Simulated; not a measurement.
**YB2Ir3: a Y atom hops into a vacancy**

Aim: the barrier for Y8 to jump 3.08 Å into the empty Y site beside it, in a 1×1×2 supercell of YB2Ir3 with one Y atom removed. The band relaxes its own ends first.

All numbers below are computed with an electronic-structure code (DFT PBE, plane waves, PAW, scalar-relativistic, no spin polarisation).

## Step 1: Starting point

The cell holds 11 atoms (B4Ir6Y): a = 5.407 Å, b = 5.407 Å, c = 6.175 Å, α = 89.81°, β = 89.81°, γ = 119.94°.

The empty site lies at (0.02, 0.03, -6.17) Å, and Y8 starts at (0.02, 0.00, -3.10) Å. All atoms were shaken by about 0.02 Å to break the symmetry.

Structure file:

```xyz
11
Lattice="2.7058 4.6813 0.0000 2.7058 -4.6813 0.0000 0.0409 0.0000 -6.1745" Properties=species:S:1:pos:R:3 pbc="T T T"
B     2.7049   -1.5423    0.0109
B     2.6841    1.5630    0.0097
Ir    1.3283    2.3402   -1.5581
Ir    1.3808   -2.3235   -1.5484
Ir    2.7199    0.0405   -1.5245
B     2.7258   -1.5603   -3.0574
B     2.6941    1.5981   -3.0865
Y     0.0196    0.0003   -3.0955
Ir    1.3857    2.3339   -4.6473
Ir    1.3502   -2.3089   -4.6354
Ir    2.7167   -0.0346   -4.6741
```

## Step 2: Nudged elastic band

crystal.atoms is the first end and neb.final_atoms the second, which differs in Y8 alone.

The input, input.yaml:

```yaml
crystal:
  lattice:
    - [2.705758, 4.68128, 0.0]
    - [2.705758, -4.68128, 0.0]
    - [0.040946, 0.0, -6.174488]
  atoms:
    - { symbol: B, position: [0.3351244, 0.66458507, -0.00177278] }
    - { symbol: B, position: [0.66296177, 0.32907311, -0.0015641] }
    - { symbol: Ir, position: [0.49350218, -0.00640623, 0.25235018] }
    - { symbol: Ir, position: [0.00509007, 0.5014206, 0.25076579] }
    - { symbol: Ir, position: [0.50506432, 0.49640951, 0.24690837] }
    - { symbol: B, position: [0.33330422, 0.66661179, 0.49515898] }
    - { symbol: B, position: [0.66474721, 0.32336763, 0.49987172] }
    - { symbol: "Y", position: [-0.0001422, -0.000205, 0.50133864] }
    - { symbol: Ir, position: [0.49964647, 0.00108972, 0.75265497] }
    - { symbol: Ir, position: [-0.00277752, 0.49043541, 0.75072943] }
    - { symbol: Ir, position: [0.49260493, 0.49999934, 0.75700894] }
kpoints:
  mp_grid: { grid: [3, 3, 2] }
magnetization:
  spin_polarized: false
scf:
  occupations: { method: cold, width: 0.15 }
hamiltonian:
  pseudopotentials: { kind: paw }
  xc: pbe
basis:
  ecutwfc: 420
neb:
  images: 3
  relax_end_points: true
  climbing: true
  f_tol: 0.1
  max_iterations: 40
  order_check: false
  final_atoms:
    - { symbol: B, position: [0.3351244, 0.66458507, -0.00177278] }
    - { symbol: B, position: [0.66296177, 0.32907311, -0.0015641] }
    - { symbol: Ir, position: [0.49350218, -0.00640623, 0.25235018] }
    - { symbol: Ir, position: [0.00509007, 0.5014206, 0.25076579] }
    - { symbol: Ir, position: [0.50506432, 0.49640951, 0.24690837] }
    - { symbol: B, position: [0.33330422, 0.66661179, 0.49515898] }
    - { symbol: B, position: [0.66474721, 0.32336763, 0.49987172] }
    - { symbol: "Y", position: [-0.00026359, -0.00613101, 0.99938153] }
    - { symbol: Ir, position: [0.49964647, 0.00108972, 0.75265497] }
    - { symbol: Ir, position: [-0.00277752, 0.49043541, 0.75072943] }
    - { symbol: Ir, position: [0.49260493, 0.49999934, 0.75700894] }
```

Launch:

```console
$ dft run input.yaml --threads 4 --pin off --max-ram 8192MiB --backend cpu --events-out ev --progress --plain --runs-dir out
```

Output, cut to the lines that bear on the results:

```text
Warning: neb: disabling space-group detection — the band's intermediate images generally break the endpoint symmetry, so no spatial operation reduces the k-mesh or symmetrises the density, except that a semilocal band can use its path's symmetry ahead of convergence; time reversal is [...]
Warning: RAYON_NUM_THREADS=4 ignored (pool sized by the plan → 4); use --threads N
[...]
Pseudopotentials: kind: paw
Pseudopotential: B, paw, valence charge 3, recommended cutoff 420 eV (normal), B.paw
Pseudopotential: Ir, paw, valence charge 17, recommended cutoff 420 eV (normal), Ir.paw
Pseudopotential: Y, paw, valence charge 11, recommended cutoff 420 eV (normal), Y.paw
Functional definition: PBE
[...]
parallel-image band execution: 2 concurrent image workers
NEB image 0
Crystal: 11 atoms, lattice volume = 156.417 Å³
Basis set: ecut = 420 eV, 3027 PW (Γ), exchange–correlation on 80×80×90 points (8 copies of the dense FFT grid, shifted against one another)
Bands: 75, of which v1, the nominal top of the filled ones, is band 63 counted from 1 (62 counted from 0)
Symmetry: 1 space group operations
k-points: 10 of 18 (time reversal used)
[...]
SCF iter   1: F=—  HF=-76087.561298 eV  |F-HF|=—  |Δ(HF+E_count)|=         —  Δρ=6.69e-3  dr2=6.38e-2  ethr=1.77e-3  ⟨swp⟩=6.5  Hψ=2662  notcnv=0
[...]
SCF iter   7: F=-76087.558785 eV  HF=-76087.558785 eV  |F-HF|=4.87e-8  |Δ(HF+E_count)|=   6.73e-7  S|Δr|=    0.00e0  Δρ=7.00e-6  dr2=8.23e-8  ethr=8.00e-11  ⟨swp⟩=5.4  Hψ=2762  notcnv=0
[...]
NSCF: frozen V_eff on 10 k-points
NEB image 4
[...]
  backward barrier = 2.579170 eV
  lagrangian_above_aufbau_ev (what the smearing adds, to first order; not taken off the barriers): saddle image +0.014281 eV, end points +0.002838 and +0.002889 eV
  climbing image's point = of an order that was not read
  energies are F+E_penalty+E_count in eV, relative to image 0
  image     s (Å)  Δ vs image 0  max|band force component| (eV/Å)
      0    0.0000      0.000000                                 —
      1    0.7462      1.174039                          2.915e-2
  *   2    1.4924      2.579143                          1.452e-2
      3    2.2409      1.166899                          2.785e-2
      4    2.9897     -0.000028                                 —
  climbing-image geometry (image 2):
  cell:  # Å, volume = 156.4172 Å³
    - [2.705758, 4.68128, 0.0]
    - [2.705758, -4.68128, 0.0]
    - [0.040946, 0.0, -6.174488]
  atoms:
    - { symbol: B, position: [0.32616091590943036, 0.6351990357349567, 0.005917810085423258] }
    - { symbol: B, position: [0.6711474780156118, 0.3086079018362758, 0.0061529962798220405] }
    - { symbol: Ir, position: [0.4809522861622107, -0.002557188653312464, 0.25049195403150876] }
    - { symbol: Ir, position: [-0.0007616912465740399, 0.5390003049843027, 0.2502746780051904] }
    - { symbol: Ir, position: [0.517990144049142, 0.5162777168948812, 0.24984417872426587] }
    - { symbol: B, position: [0.32747755520857974, 0.6368263581525974, 0.4941091426850502] }
    - { symbol: B, position: [0.6701130604961688, 0.30731239910644054, 0.4942492391536927] }
    - { symbol: Y, position: [-0.000977775822661146, 0.008518594565641127, 0.7503589961219326] }
    - { symbol: Ir, position: [0.49344117871155213, -0.0010336328384637798, 0.7515236993875714] }
    - { symbol: Ir, position: [-0.001077363310206616, 0.5106449982362169, 0.7497475886811953] }
    - { symbol: Ir, position: [0.5045993668267459, 0.5046214569804637, 0.7498013018443476] }
```

Wall time 2 min (4 threads of Intel Xeon Platinum 8259CL at 2.50GHz (Skylake/Cascade Lake), shared host); peak memory 1 GiB.

## Step 3: The band, image by image

The 3 inner images lie between the fixed ends 0 and 4. Energy is taken from image 0, and the path length is the program's own coordinate along the band.

| image | path (Å) | energy (eV) | Y8 x y z (Å) | band force (eV/Å) |
| --- | --- | --- | --- | --- |
| 0 | 0.000 | 0.0000 | 0.07 -0.09 -3.09 | - |
| 1 | 0.746 | 1.1740 | 0.05 -0.05 -3.86 | 0.029 |
| 2* | 1.492 | 2.5791 | 0.05 -0.04 -4.63 | 0.015 |
| 3 | 2.241 | 1.1669 | 0.05 -0.04 -5.41 | 0.028 |
| 4 | 2.990 | 0.0000 | 0.09 -0.09 -6.18 | - |

The star marks the climbing image.

image, energy (eV) and a bar:
```
        0      0.000 
        1      1.174 ##############
        2      2.579 ##############################
        3      1.167 ##############
        4      0.000
```

The top of the band by iteration:

```csv
iteration,highest image above image 0 (eV),largest band force (eV/Å)
1,2.7420,0.773
2,2.5962,0.357
3,2.5841,0.134
4,2.5816,0.056
5,2.5796,0.104
6,2.5791,0.029
```

The band as a trajectory file:

```xyz
11
Lattice="2.706 4.681 0.000 2.706 -4.681 0.000 0.041 0.000 -6.174" Properties=species:S:1:pos:R:3 pbc="T T T" image=0 dE=0.0000
B     2.629   -1.471   -0.001
B     2.661    1.670   -0.001
Ir    1.322    2.300   -1.513
Ir    1.410   -2.428   -1.528
Ir    2.763    0.012   -1.509
B     2.659   -1.442   -3.088
B     2.653    1.673   -3.088
Y     0.067   -0.094   -3.090
Ir    1.340    2.299   -4.671
Ir    1.427   -2.426   -4.649
Ir    2.779    0.012   -4.668
11
Lattice="2.706 4.681 0.000 2.706 -4.681 0.000 0.041 0.000 -6.174" Properties=species:S:1:pos:R:3 pbc="T T T" image=1 dE=1.1740
B     2.619   -1.463   -0.009
B     2.655    1.675   -0.010
Ir    1.310    2.269   -1.527
Ir    1.454   -2.508   -1.527
Ir    2.798    0.006   -1.523
B     2.630   -1.450   -3.050
B     2.665    1.696   -3.050
Y     0.052   -0.045   -3.858
Ir    1.359    2.319   -4.681
Ir    1.409   -2.392   -4.668
Ir    2.761    0.007   -4.672
11
Lattice="2.706 4.681 0.000 2.706 -4.681 0.000 0.041 0.000 -6.174" Properties=species:S:1:pos:R:3 pbc="T T T" image=2 dE=2.5791
B     2.601   -1.447   -0.037
B     2.651    1.697   -0.038
Ir    1.305    2.263   -1.547
Ir    1.467   -2.527   -1.545
Ir    2.809    0.008   -1.543
B     2.629   -1.448   -3.051
B     2.665    1.698   -3.052
Y     0.051   -0.044   -4.633
Ir    1.363    2.315   -4.640
Ir    1.409   -2.396   -4.629
Ir    2.761    0.000   -4.630
11
Lattice="2.706 4.681 0.000 2.706 -4.681 0.000 0.041 0.000 -6.174" Properties=species:S:1:pos:R:3 pbc="T T T" image=3 dE=1.1669
B     2.605   -1.447   -0.038
B     2.651    1.696   -0.039
Ir    1.311    2.271   -1.567
Ir    1.455   -2.505   -1.563
Ir    2.800    0.007   -1.563
B     2.646   -1.463   -3.079
B     2.672    1.677   -3.079
Y     0.051   -0.045   -5.410
Ir    1.356    2.321   -4.595
Ir    1.406   -2.392   -4.592
Ir    2.759    0.008   -4.588
11
Lattice="2.706 4.681 0.000 2.706 -4.681 0.000 0.041 0.000 -6.174" Properties=species:S:1:pos:R:3 pbc="T T T" image=4 dE=0.0000
B     2.632   -1.443    0.000
B     2.625    1.676    0.000
Ir    1.321    2.307   -1.584
Ir    1.405   -2.425   -1.561
Ir    2.761    0.014   -1.578
B     2.642   -1.472   -3.086
B     2.678    1.671   -3.086
Y     0.091   -0.089   -6.179
Ir    1.344    2.307   -4.598
Ir    1.429   -2.427   -4.614
Ir    2.786    0.013   -4.595
```

## Step 4: Outcome

```
                    quantity                                                                   value
      relaxation of the ends  0.184 eV lower, moves up to 0.14 Å; 0.231 eV lower, moves up to 0.14 Å
            barrier forwards                                                                 2.58 eV
           barrier backwards                                                                 2.58 eV
second end relative to first                                                                0.000 eV
               highest image                                                   2 of 0 to 4, climbing
             band iterations                                                                       6
```

What this shows: The top lies 2.58 eV above the first end, or 100 kT at room temperature; with a typical attempt rate of 10^13 per second that is roughly 10^-30 events a second. The ends differ by 1 meV at most. The input switches the test of curvatures off, so the top was not shown to be a first-order saddle. In 11 atoms the vacancy feels its images, and neither cell size nor mesh was tested. The k-mesh is coarse for this cell.
